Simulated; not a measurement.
# Si: a trial structure relaxed, part 3 of 3

Aim: relax a trial structure of Si and see where it ends.

DFT PBE, scalar-relativistic, plane waves, PAW. The steps go on from the part before.

## (4) Full relaxation

The end of the coarse run is made exact in the group found at a tolerance of 0.06 Å and reduced to its primitive cell.

input.yaml

```yaml
crystal:
  lattice:
    - [3.2549721884, 1.8792590692, 4.0388360133]
    - [-3.2549721884, 1.8792590692, 4.0388360133]
    - [0.0, -3.7585181383, 4.0388360133]
  atoms:
    - { symbol: Si, position: [0.4402732262, 0.141390643, 0.8120711729] }
    - { symbol: Si, position: [0.8120711729, 0.4402732262, 0.141390643] }
    - { symbol: Si, position: [0.141390643, 0.8120711729, 0.4402732262] }
    - { symbol: Si, position: [0.5597267738, 0.858609357, 0.1879288271] }
    - { symbol: Si, position: [0.1879288271, 0.5597267738, 0.858609357] }
    - { symbol: Si, position: [0.858609357, 0.1879288271, 0.5597267738] }
    - { symbol: Si, position: [0.0, 0.0, 0.0] }
basis:
  ecutwfc: 420
kpoints:
  mp_grid: { grid: [6, 6, 6] }
hamiltonian:
  xc: pbe
scf:
  occupations: { method: gaussian, width: 0.1 }
output:
  forces: true
  stress: true
  eigenvalues: true
relax:
  adjacent_minimum: "off"
  f_tol: 0.01
  max_steps: 80
  cell: { stress_tol: 0.05 }
```

Launch:

```console
$ dft run input.yaml --threads 1 --pin off --max-ram 2560MiB --backend cpu --events-out ev --progress --plain --runs-dir out
```

What it wrote:

```text
Warning: RAYON_NUM_THREADS=1 ignored (pool sized by the plan → 1); use --threads N
Engine: dft, aarch64-unknown-linux-gnu
Pseudopotentials: kind: paw
Pseudopotential: Si, paw, valence charge 4, recommended cutoff 420 eV (normal), Si.paw
Functional definition: PBE
  parameter kappa = 0.804
  parameter beta = 0.06672455060314922
  exchange = pbe_x(kappa = kappa, mu = beta*pi^2/3)
  correlation = pbe_c(beta = beta)
Crystal: 7 atoms, lattice volume = 148.232 Å³
Basis set: ecut = 420 eV, 2899 PW (Γ), exchange–correlation on 80×80×80 points (8 copies of the dense FFT grid, shifted against one another)
Bands: 21, of which v1, the nominal top of the filled ones, is band 14 counted from 1 (13 counted from 0)
Symmetry: 6 space group operations
Space group: R-3 (ITA 148), of the structure as read, at distance tolerance 5.3e-5 Å
k-points: 40 of 216
Non-local potential: Si, projectors of the file, l = 0: 2, l = 1: 2, l = 2: 2
PAW form: soft (Blöchl's): semilocal exchange-correlation on the pseudo side does not see the compensation charge
PAW one-centre angular grid: Si, 110 points (default); XC on 64 Gauss nodes
Initial density: superposition of atomic densities (neutral atoms: chi_scale 0, normalization atom), corrected by the library's trained network
Initial wavefunctions: pseudopotential atomic-orbital guess
Functional: x = pbe(κ = 0.804, μ = 0.2195149727645171), c = pbe(β = 0.06672455060314922)
SCF iter   1: F=—  HF=-4446.856931 eV  |F-HF|=—  |Δ(HF+E_count)|=         —  Δρ=2.41e-3  dr2=9.44e-3  ethr=1.77e-3  ⟨swp⟩=7.5  Hψ=5339  notcnv=0
preconditioner: auto → Kerker (q_TF=auto, 2.067 Å⁻¹)  [metal: Δε(μ)=0.051 eV  Ē_g=7.187 eV  σ=0.100 eV  W_gap=0.27  n_scr=20 (ndim 8)  ℏωp=16.1 eV  f_vac=0.000  D(μ)=2.85/eV (n_scr^D=14)]
SCF iter   2: F=—  HF=-4446.857721 eV  |F-HF|=—  |Δ(HF+E_count)|=   7.90e-4  Δρ=1.52e-3  dr2=4.05e-3  ethr=3.37e-5  ⟨swp⟩=2.2  Hψ=1524  notcnv=0
SCF iter   3: F=—  HF=-4446.857688 eV  |F-HF|=—  |Δ(HF+E_count)|=   3.26e-5  Δρ=2.76e-4  dr2=1.79e-4  ethr=1.45e-5  ⟨swp⟩=2.9  Hψ=1375  notcnv=0
SCF iter   4: F=—  HF=-4446.857679 eV  |F-HF|=—  |Δ(HF+E_count)|=   9.79e-6  Δρ=1.44e-4  dr2=4.97e-5  ethr=6.38e-7  ⟨swp⟩=1.6  Hψ=1002  notcnv=0
SCF iter   5: F=—  HF=-4446.857656 eV  |F-HF|=—  |Δ(HF+E_count)|=   2.25e-5  Δρ=2.97e-5  dr2=2.09e-6  ethr=1.78e-7  ⟨swp⟩=2.2  Hψ=1194  notcnv=0
SCF iter   6: F=—  HF=-4446.857657 eV  |F-HF|=—  |Δ(HF+E_count)|=   6.06e-7  Δρ=1.07e-5  dr2=3.14e-7  ethr=7.45e-9  ⟨swp⟩=2.6  Hψ=1325  notcnv=0
SCF iter   7: F=-4446.857657 eV  HF=-4446.857657 eV  |F-HF|=3.05e-10  |Δ(HF+E_count)|=   5.79e-8  Δρ=1.94e-6  dr2=1.20e-8  ethr=3.57e-10  ⟨swp⟩=9.4  Hψ=4118  notcnv=0
SCF 1 converged in 7 iterations: F = -4446.857657 eV  dr2 = 1.20e-8
relax step   1: F+E_penalty+E_count = -4446.85765666 eV  Δ(F+E_penalty+E_count) = +0.000e0 eV  max|allowed force component| = 1.468e-2 eV/Å  Δτ_max = 0.0000 Å  P = +0.164 GPa  Ω = 148.232 Å³  (7 SCF iters, dr2 threshold 1.00e-7 eV, accepted)
Crystal: 7 atoms, lattice volume = 148.787 Å³
Basis set: ecut = 420 eV, 2911 PW (Γ), exchange–correlation on 80×80×80 points (8 copies of the dense FFT grid, shifted against one another)
Initial density: handed on by an earlier stage of this run
Initial wavefunctions: those handed on with the density
iter 1 solved again at ethr=2.85e-7 eV; its pass at ethr=3.10e-3 eV (dr2=7.97e-5 eV) is discarded
SCF iter   1: F=—  HF=-4446.858200 eV  |F-HF|=—  |Δ(HF+E_count)|=         —  Δρ=1.78e-4  dr2=8.07e-5  ethr=2.85e-7  ⟨swp⟩=2.3  Hψ=5008  notcnv=0
preconditioner: auto → Kerker (q_TF=auto, 2.065 Å⁻¹)  [metal: Δε(μ)=0.048 eV  Ē_g=7.176 eV  σ=0.100 eV  W_gap=0.26  n_scr=20 (ndim 8)  ℏωp=16.1 eV  f_vac=0.000  D(μ)=2.86/eV (n_scr^D=14)]
SCF iter   2: F=—  HF=-4446.858153 eV  |F-HF|=—  |Δ(HF+E_count)|=   4.73e-5  Δρ=1.06e-4  dr2=3.03e-5  ethr=2.85e-7  ⟨swp⟩=1.0  Hψ=840  notcnv=0
SCF iter   3: F=—  HF=-4446.858142 eV  |F-HF|=—  |Δ(HF+E_count)|=   1.14e-5  Δρ=1.86e-5  dr2=1.23e-6  ethr=1.08e-7  ⟨swp⟩=2.3  Hψ=1374  notcnv=0
SCF iter   4: F=—  HF=-4446.858142 eV  |F-HF|=—  |Δ(HF+E_count)|=   3.97e-7  Δρ=7.21e-6  dr2=1.48e-7  ethr=4.40e-9  ⟨swp⟩=2.4  Hψ=1391  notcnv=0
SCF iter   5: F=-4446.858142 eV  HF=-4446.858142 eV  |F-HF|=1.63e-8  |Δ(HF+E_count)|=   1.89e-7  Δρ=1.63e-6  dr2=5.85e-9  ethr=2.55e-10  ⟨swp⟩=5.2  Hψ=3429  notcnv=0
SCF 2 converged in 5 iterations: F = -4446.858142 eV  dr2 = 5.85e-9
relax step   2: F+E_penalty+E_count = -4446.85814234 eV  Δ(F+E_penalty+E_count) = -4.857e-4 eV  max|allowed force component| = 1.259e-2 eV/Å  Δτ_max = 0.0033 Å  P = +0.031 GPa  Ω = 148.787 Å³  energy of the carried Pulay correction = -6.782e-5 eV  (5 SCF iters, dr2 threshold 7.14e-8 eV, accepted)
Crystal: 7 atoms, lattice volume = 149.168 Å³
iter 1 solved again at ethr=1.95e-7 eV; its pass at ethr=3.10e-3 eV (dr2=5.47e-5 eV) is discarded
SCF iter   1: F=—  HF=-4446.858308 eV  |F-HF|=—  |Δ(HF+E_count)|=         —  Δρ=1.58e-4  dr2=5.82e-5  ethr=1.95e-7  ⟨swp⟩=2.9  Hψ=5447  notcnv=0
preconditioner: auto → Kerker (q_TF=auto, 2.064 Å⁻¹)  [metal: Δε(μ)=0.052 eV  Ē_g=7.174 eV  σ=0.100 eV  W_gap=0.28  n_scr=20 (ndim 8)  ℏωp=16.1 eV  f_vac=0.000  D(μ)=2.83/eV (n_scr^D=14)]
SCF iter   2: F=—  HF=-4446.858265 eV  |F-HF|=—  |Δ(HF+E_count)|=   4.33e-5  Δρ=9.20e-5  dr2=1.87e-5  ethr=1.95e-7  ⟨swp⟩=1.0  Hψ=840  notcnv=0
SCF iter   3: F=—  HF=-4446.858264 eV  |F-HF|=—  |Δ(HF+E_count)|=   6.88e-7  Δρ=1.47e-5  dr2=7.29e-7  ethr=6.70e-8  ⟨swp⟩=2.1  Hψ=1253  notcnv=0
SCF iter   4: F=—  HF=-4446.858261 eV  |F-HF|=—  |Δ(HF+E_count)|=   3.24e-6  Δρ=5.17e-6  dr2=9.01e-8  ethr=2.60e-9  ⟨swp⟩=2.3  Hψ=1411  notcnv=0
SCF iter   5: F=-4446.858261 eV  HF=-4446.858261 eV  |F-HF|=8.48e-9  |Δ(HF+E_count)|=   9.17e-8  Δρ=1.28e-6  dr2=4.46e-9  ethr=3.54e-11  ⟨swp⟩=3.8  Hψ=3631  notcnv=0
SCF 3 converged in 5 iterations: F = -4446.858261 eV  dr2 = 4.46e-9
relax step   3: F+E_penalty+E_count = -4446.85826078 eV  Δ(F+E_penalty+E_count) = -1.184e-4 eV  max|allowed force component| = 1.458e-3 eV/Å  Δτ_max = 0.0035 Å  P = -0.006 GPa  Ω = 149.168 Å³  energy of the carried Pulay correction = -1.142e-4 eV  (5 SCF iters, dr2 threshold 9.90e-9 eV, accepted)
Initial wavefunctions: pseudopotential atomic-orbital guess (no wavefunctions were taken with the density)
iter 1 solved again at ethr=4.59e-7 eV; its pass at ethr=3.10e-3 eV (dr2=1.29e-4 eV) is discarded
SCF iter   1: F=—  HF=-4446.858428 eV  |F-HF|=—  |Δ(HF+E_count)|=         —  Δρ=4.61e-6  dr2=8.70e-9  ethr=4.59e-7  ⟨swp⟩=3.0  Hψ=7530  notcnv=0
eigensolver tolerance schedule: the retry pair's looser diagonalisation over-reported the residual by 14771.26 of it (diagonalisation noise at an unbounded share of the residual, at the tolerance the schedule requests for it); recorded, not acted on — ethr = c·dr2/N_el stays at c = 1.0e-1
preconditioner: auto → Kerker (q_TF=auto, 2.064 Å⁻¹)  [metal: Δε(μ)=0.052 eV  Ē_g=7.175 eV  σ=0.100 eV  W_gap=0.28  n_scr=20 (ndim 8)  ℏωp=16.1 eV  f_vac=0.000  D(μ)=2.83/eV (n_scr^D=14)]
SCF iter   2: F=—  HF=-4446.858387 eV  |F-HF|=—  |Δ(HF+E_count)|=   4.10e-5  Δρ=2.57e-6  dr2=2.96e-9  ethr=3.11e-11  ⟨swp⟩=3.1  Hψ=1953  notcnv=0
SCF iter   3: F=—  HF=-4446.858387 eV  |F-HF|=—  |Δ(HF+E_count)|=   6.24e-8  Δρ=5.30e-7  dr2=9.14e-10  ethr=1.06e-11  ⟨swp⟩=2.0  Hψ=1381  notcnv=0
SCF iter   4: F=—  HF=-4446.858387 eV  |F-HF|=—  |Δ(HF+E_count)|=  8.74e-10  Δρ=4.67e-7  dr2=3.31e-10  ethr=3.26e-12  ⟨swp⟩=2.1  Hψ=1321  notcnv=0
SCF iter   5: F=-4446.858387 eV  HF=-4446.858387 eV  |F-HF|=0.00e0  |Δ(HF+E_count)|=   1.00e-9  Δρ=8.07e-8  dr2=1.13e-11  ethr=1.00e-12  ⟨swp⟩=4.2  Hψ=4019  notcnv=0
SCF 4 converged in 5 iterations: F = -4446.858387 eV  dr2 = 1.13e-11
relax step   4: F+E_penalty+E_count = -4446.85838750 eV  Δ(F+E_penalty+E_count) = -1.267e-4 eV  max|allowed force component| = 1.477e-3 eV/Å  Δτ_max = 0.0000 Å  P = -0.005 GPa  Ω = 149.168 Å³  stress off target by 7.78e-3 GPa  SCF on the basis re-selected at this cell (its energy is not comparable with the rows above)  (5 SCF iters)
basis re-selected at this cell: Δ(F+E_penalty+E_count) = -1.267e-4 eV, ΔP = +0.002 GPa vs the last step (what re-selecting the basis moved, of the pressure what is left beyond the Pulay correction that the steps carried, after the strain that the cell walked since its last selection, with what the two solves' SCF thresholds leave and, on support functions, any second-order correction that the steps lacked; it is no measure of the basis error at this ecutwfc). This SCF's stress stands 7.78e-3 GPa from its target on what of the cell is left free (relax.cell.stress_tol is 5.00e-2 GPa) and its largest allowed force component is 1.48e-3 eV/Å (relax.f_tol is 1.00e-2 eV/Å): within both
SCF converged after 5 iterations
Free energy (F): -4446.858387 eV
Harris-Foulkes:  -4446.858387 eV  (|F-HF|=0.00e0)
Internal energy: -4446.844248 eV  (E = F + TS)
E sigma→0 (E₀):  -4446.851318 eV
Entropy (-TS):   -0.014140 eV (-2.020 meV/atom)
Fermi energy:    5.506819 eV
--- Per-component energies (eV) ---
  E_band       = 19.141773
  E_kinetic    = 276.189200
  E_local      = -250.427132  (includes V_loc(G=0)·N_el)
  E_nonlocal   = 181.402605
  E_hartree    = 75.552472
  E_xc         = -383.930882
  E_vxc        = -323.795267  (∫ρ·V_xc dr)
  E_paw        = -3587.352157  (= ΣΔE_a)
  E_vpaw       = -15.332644  (= ΣTr[D̂ρ^β])
  E_aug_tail   = 0.000045  (compensation charges beyond the density's cutoff)
  E_ewald      = -758.278399
  E_smearing   = -0.014140  (= −TS)
  E_closure    = 0.000000  (closes the sum)
  Σ components = -4446.858387   (vs F -4446.858387, Δ=0.00e0)
--- Forces (eV/Å), atoms counted from 1 ---
  atom   1  Si     0.00049635     0.00139986     0.00147656
  atom   2  Si    -0.00146049    -0.00027008     0.00147656
  atom   3  Si     0.00096414    -0.00112978     0.00147656
  atom   4  Si    -0.00049635    -0.00139986    -0.00147656
  atom   5  Si     0.00146049     0.00027008    -0.00147656
  atom   6  Si    -0.00096414     0.00112978    -0.00147656
  atom   7  Si    -0.00000000     0.00000000     0.00000000
  max |Σ_I F_I| component: 1.83e-17 eV/Å
--- Stress (GPa, compression-positive) ---
       -0.007775      -0.000000      -0.000000
        0.000000      -0.007775       0.000000
       -0.000000       0.000000       0.001770
  P = ⅓ Tr σ = -0.0046 GPa (-0.046 kbar)
--- Band table (eV; the first three rows and the last of 40) ---
  k-point 0: bands = ["-6.4514", "-2.0067", "-2.0067", "-1.9842", "-1.9842", "-0.9287", "-0.0841", "2.3375", "2.3375", "2.4325", "3.1557", "4.0906", "4.0906", "5.1970", "5.1970", "6.6116", "7.3588", "8.0282", "8.0855", "8.0855", "10.7914"]
  k-point 1: bands = ["-6.3225", "-3.0539", "-2.4702", "-1.5983", "-1.3265", "-0.8001", "0.5693", "1.9142", "2.0526", "2.7993", "3.3522", "4.0481", "4.2638", "4.8859", "4.8925", "6.8267", "7.7186", "8.0454", "8.2052", "8.9457", "9.7495"]
  k-point 2: bands = ["-5.9581", "-4.1171", "-2.7486", "-1.5499", "-0.8344", "-0.4423", "1.2783", "1.5841", "2.4622", "2.5255", "3.1662", "3.9380", "4.1766", "4.6177", "5.9052", "7.2771", "7.3642", "7.9943", "8.3572", "9.2254", "9.4514"]
  k-point 39: bands = ["-5.4026", "-3.6887", "-2.5917", "-2.5917", "-2.0040", "-2.0040", "1.0588", "1.0628", "3.9930", "3.9930", "5.0799", "5.0799", "5.4621", "5.4621", "5.4636", "5.8237", "8.6174", "8.7402", "8.7402", "9.1289", "9.1289"]
--- Relaxed structure (3 steps of the walk, 3 accepted, 1 SCFs on fresh bases) ---
  F+E_penalty+E_count = -4446.85838750 eV   max|allowed force component| = 1.477e-3 eV/Å   (the final SCF, on the basis selected at the relaxed cell)
  cell:  # Å, volume = 149.1685 Å³
    - [3.258846936589339, 1.8814961561043744, 4.0546985437675245]
    - [-3.258846936589339, 1.8814961561043744, 4.0546985437675245]
    - [2.728777467630669e-20, -3.762992312158553, 4.054698543790817]
  atoms:
    - { symbol: Si, position: [0.4401147093128434, 0.1421167918559088, 0.8129197550899533] }
    - { symbol: Si, position: [0.8129197550899532, 0.4401147093128433, 0.14211679185590864] }
    - { symbol: Si, position: [0.1421167918559088, 0.8129197550899534, 0.44011470931284347] }
    - { symbol: Si, position: [0.5598852906871564, 0.857883208144091, 0.1870802449100465] }
    - { symbol: Si, position: [0.1870802449100466, 0.5598852906871565, 0.8578832081440912] }
    - { symbol: Si, position: [0.8578832081440911, 0.1870802449100466, 0.5598852906871566] }
    - { symbol: Si, position: [-5.108537120033105e-22, 1.2735627400774292e-21, -1.6102378589314336e-20] }
```

Wall time 34 s (1 thread of Arm Neoverse V2, shared host); peak memory 0.41 GiB.

Step by step:

```
step  E - E(step 1) (eV/cell)  largest force component (eV/Å)  pressure (GPa)  volume (Å³)
   1                   0.0000                          0.0147            0.16       148.23
   2                  -0.0005                          0.0126            0.03       148.79
   3                  -0.0006                          0.0015           -0.01       149.17
   4                  -0.0007                          0.0015            0.00       149.17
```

Step 1 is the start. Step 4 repeats the geometry before it on a plane-wave basis chosen anew for that cell, so its energy need not be comparable with the rows above.

Lengths and angles in the start's conventional setting:

|  | before | after | change |
| --- | --- | --- | --- |
| a (Å) | 6.510 | 6.518 | +0.1 % |
| b (Å) | 6.510 | 6.518 | +0.1 % |
| c (Å) | 12.117 | 12.164 | +0.4 % |
| volume (Å³/atom) | 21.18 | 21.31 | +0.6 % |
| shortest distance (Å) | 2.326 | 2.325 | 0.0 % |
| space group (0.01 Å) | R-3 | R-3 | same |

The run keeps the 6 symmetry operations of the start, so it could not have lowered the symmetry.

## (5) A further run, with the input changed

input.yaml

```yaml
crystal:
  lattice:
    - [3.2588469366, 1.8814961561, 4.0546985438]
    - [-3.2588469366, 1.8814961561, 4.0546985438]
    - [0.0, -3.7629923122, 4.0546985438]
  atoms:
    - { symbol: Si, position: [0.4401147093, 0.1421167919, 0.8129197551] }
    - { symbol: Si, position: [0.8129197551, 0.4401147093, 0.1421167919] }
    - { symbol: Si, position: [0.1421167919, 0.8129197551, 0.4401147093] }
    - { symbol: Si, position: [0.5598852907, 0.8578832081, 0.1870802449] }
    - { symbol: Si, position: [0.1870802449, 0.5598852907, 0.8578832081] }
    - { symbol: Si, position: [0.8578832081, 0.1870802449, 0.5598852907] }
    - { symbol: Si, position: [0.0, 0.0, 0.0] }
basis:
  ecutwfc: 420
kpoints:
  mp_grid: { grid: [6, 6, 6] }
hamiltonian:
  xc: pbe
scf:
  occupations: { method: gaussian, width: 0.1 }
  max_iter: 60
output:
  forces: true
  eigenvalues: true
  stress: true
magnetization:
  spin_polarized: 2.5
```

Launch:

```console
$ dft run input.yaml --threads 1 --pin off --max-ram 2560MiB --backend cpu --events-out ev --progress --plain --runs-dir out
```

What it wrote:

```text
Error: YAML parse error: error: line 28 column 19: invalid boolean (strict mode expects true/false)
  --> <input>:28:19
   |
26 |   stress: true
27 | magnetization:
28 |   spin_polarized: 2.5
   |                   ^ invalid boolean (strict mode expects true/false)
```

Run time: 0.02 s. Hardware: 1 thread of Arm Neoverse V2, shared host; peak memory 0.022 GiB.

## (6) Diagnosis

The program refused the input before any cycle. It says: «line 28 column 19: invalid boolean (strict mode expects true/false)»

In the input, magnetization.spin_polarized is 2.5. The key wants another kind of value (number, word, list or true/false) than the one typed.

What to do: delete magnetization.spin_polarized (the default then holds).

## (7) Results

What follows sums up all 3 parts. Changes of volume or cell count from the first structure of part 1.

| quantity | value |
| --- | --- |
| symmetry at the end (tolerance 0.05 Å) | space group R-3 (No. 148) |
| conventional cell | a = 6.518 Å, b = 6.518 Å, c = 12.164 Å, α = 90.00°, β = 90.00°, γ = 120.00° |
| volume | 21.31 Å³/atom |
| energy over the standard state | +0.54 eV/atom |
| gap on the mesh | none (metal) |

The space group R-3 (No. 148) is kept, and the volume per atom grows by 34.4 % from the first guess. It lies above the element's standard state, so it is metastable at best. No finished test with a distortion of lower symmetry is shown, so the end may be a saddle point.
